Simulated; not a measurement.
# InGaAs2: the cost of one run

Computed with an electronic-structure code (plane waves, PAW, unless a step's input says otherwise).

2 further runs of the same task are left out: 2 that didn't finish. Runs told in other sessions of the task aren't counted.

## 1. The structure to begin with

It takes space group R3m (No. 160, trigonal). The conventional cell has a = 4.166 Å, b = 4.166 Å, c = 20.455 Å, α = 90.00°, β = 90.00°, γ = 120.00°. Around Ga (site symmetry 3m) lie 4 As at 2.45 to 2.52 Å. Around In (site symmetry 3m) lie 4 As at 2.59 to 2.64 Å. Around As (site symmetry 3m) lie 3 Ga at 2.52 Å and 1 In at 2.64 Å. As (site symmetry 3m) has 1 Ga at 2.45 Å and 3 In at 2.59 Å in its first shell of neighbours.

Structure file:

```
Ga In As
1.0
     2.08284    1.20253    6.81825
    -2.08284    1.20253    6.81825
     0.00000   -2.40506    6.81825
Ga In As
1 1 2
Direct
  0.99989 0.99989 0.99989
  0.49951 0.49951 0.49951
  0.37033 0.37033 0.37033
  0.88027 0.88027 0.88027
```

The cell was relaxed beforehand with r2SCAN; those runs aren't shown. No run includes spin-orbit coupling, which matters for In.

## 2. PBE, anion s p, 6×6×6

Contents of input.yaml:

```yaml
crystal:
  lattice:
    - [2.0828440001, 1.202530544, 6.8182496339]
    - [-2.0828440001, 1.202530544, 6.8182496339]
    - [0.0, -2.4050610883, 6.8182496338]
  atoms:
    - { symbol: Ga, position: [0.999885315, -0.000114685, -0.000114685] }
    - { symbol: In, position: [0.4995097794, 0.4995097794, 0.4995097794] }
    - { symbol: As, position: [0.3703333142, 0.3703333142, 0.3703333142] }
    - { symbol: As, position: [0.8802715914, 0.8802715914, 0.8802715914] }
kpoints:
  mp_grid: { grid: [6, 6, 6] }
  band_path:
    path:
      - [[0.0, 0.0, 0.0], [-0.5, -0.5, -0.5], [-0.5, -0.187404108348, -0.812595891652]]
      - [[-0.187404108348, 0.187404108348, -0.5], [-1.855614720086e-16, -2.915799613908e-16, -0.5], [0.0, 0.0, 0.0], [-2.343220748147e-16, 0.343702054174, -0.343702054174]]
      - [[-0.343702054174, -2.474151227937e-16, -0.656297945826], [-0.5, -1.004530041375e-16, -0.5], [0.0, 0.0, 0.0]]
    npoints: 10
hamiltonian:
  xc: pbe
scf:
  occupations: { method: fermi_dirac, width: 0.02 }
  n_extra_bands: 6
output:
  forces: false
  stress: false
  eigenvalues: true
  wannier:
    kmesh: [6, 6, 6]
    projections: [{ species: As, l: s, shell: 4 }, { species: As, l: p, shell: 4 }]
    minimise: true
    write_hr: true
    conv_tol: 1.0e-08
    max_iter: 3000
```

Command:

```bash
> dft run input.yaml --threads 4 --pin off --max-ram 3686MiB --backend cpu --events-out ev --progress --plain --runs-dir out
```

What time and memory should one allow on 4 threads of Arm Neoverse V2, shared host?

About 10 s, with a peak of 0.63 GiB.
